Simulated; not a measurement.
**CsRe: a trial structure relaxed**

The task: take a trial cell of CsRe to zero force and stress.

Computed with an electronic-structure code (DFT PBE, scalar-relativistic, plane waves, PAW, unless a step's input says otherwise).

## (1) The structure to begin with

Symmetry: P6/mmm, No. 191, hexagonal system. Conventional cell: a = 3.689 Å, b = 3.689 Å, c = 5.631 Å, α = 90.00°, β = 90.00°, γ = 120.00°. Around Cs (site symmetry 6/mmm) lie 2 Re at 2.82 Å. Around Re (site symmetry 6/mmm) lie 2 Cs at 2.82 Å.

As a file:

```cif
data_structure
_symmetry_space_group_name_H-M 'P 1'
_symmetry_Int_Tables_number 1
_cell_length_a 3.6894
_cell_length_b 3.6894
_cell_length_c 5.6314
_cell_angle_alpha 90.000
_cell_angle_beta 90.000
_cell_angle_gamma 120.000
_cell_volume 66.38
loop_
_atom_site_label
_atom_site_type_symbol
_atom_site_fract_x
_atom_site_fract_y
_atom_site_fract_z
_atom_site_occupancy
Cs1 Cs 0.00000 0.00000 0.50000 1
Re1 Re 0.00000 0.00000 0.00000 1
```

The cell is invented: random cell by space group and Wyckoff sites (P6/mmm, No. 191). The dimensions are guesses.

## (2) Probe: one point on a coarse mesh

input.yaml

```yaml
crystal:
  lattice:
    - [3.68935397, 0.0, 0.0]
    - [-1.84467698, 3.19507426, 0.0]
    - [0.0, 0.0, 5.63144272]
  atoms:
    - { symbol: Cs, position: [0.0, 0.0, 0.5] }
    - { symbol: Re, position: [0.0, 0.0, 0.0] }
basis:
  ecutwfc: 420
kpoints:
  mp_grid: { grid: [6, 6, 4] }
hamiltonian:
  xc: pbe
scf:
  occupations: { method: gaussian, width: 0.1 }
  lower_state_search: "off"
output:
  forces: true
  stress: true
  eigenvalues: true
```

Command:

```sh
> dft run input.yaml --threads 1 --pin off --max-ram 2048MiB --backend cpu --events-out ev --progress --plain --runs-dir out
```

What it wrote, cut to the lines that bear on the results:

```text
Warning: RAYON_NUM_THREADS=1 ignored (pool sized by the plan → 1); use --threads N
[...]
Pseudopotentials: kind: paw
Pseudopotential: Cs, paw, valence charge 9, recommended cutoff 420 eV (normal), Cs.paw
Pseudopotential: Re, paw, valence charge 15, recommended cutoff 420 eV (normal), Re.paw
Functional definition: PBE
[...]
Crystal: 2 atoms, lattice volume = 66.382 Å³
Basis set: ecut = 420 eV, 1303 PW (Γ), exchange–correlation on 50×50×80 points (8 copies of the dense FFT grid, shifted against one another)
Bands: 16, of which v1, the nominal top of the filled ones, is band 12 counted from 1 (11 counted from 0)
Symmetry: 24 space group operations
Space group: P6/mmm (ITA 191), of the structure as read, at distance tolerance 4.0e-5 Å
[...]
SCF converged after 9 iterations
Free energy (F): -16532.365840 eV
[...]
E sigma→0 (E₀):  -16532.340226 eV
Entropy (-TS):   -0.051228 eV (-25.614 meV/atom)
Fermi energy:    9.452149 eV
[...]
--- Forces (eV/Å), atoms counted from 1 ---
  atom   1  Cs     0.00000000     0.00000000     0.00000000
  atom   2  Re     0.00000000    -0.00000000     0.00000000
[...]
--- Stress (GPa, compression-positive) ---
      -13.072664      -0.000000       0.000000
       -0.000000     -13.072664       0.000000
        0.000000       0.000000       3.495137
  P = ⅓ Tr σ = -7.5501 GPa (-75.501 kbar)
--- Band table (eV; the first three rows and the last of 21) ---
  k-point 0: bands = ["-69.9785", "-31.8514", "-31.8291", "-31.8291", "-13.4807", "-0.5223", "1.1135", "1.1135", "5.6810", "8.1597", "9.3003", "9.3003", "9.4500", "9.4500", "11.5230", "13.8702"]
[...]
```

Wall time 2.2 s (1 thread of Arm Neoverse V1, shared host); peak memory 0.32 GiB.

Read-out: pressure -7.6 GPa, largest force 0.00 eV/Å, gap on this mesh none (metal). A cheap, loose relaxation comes first.

(Part 1 of 4 ends here.)
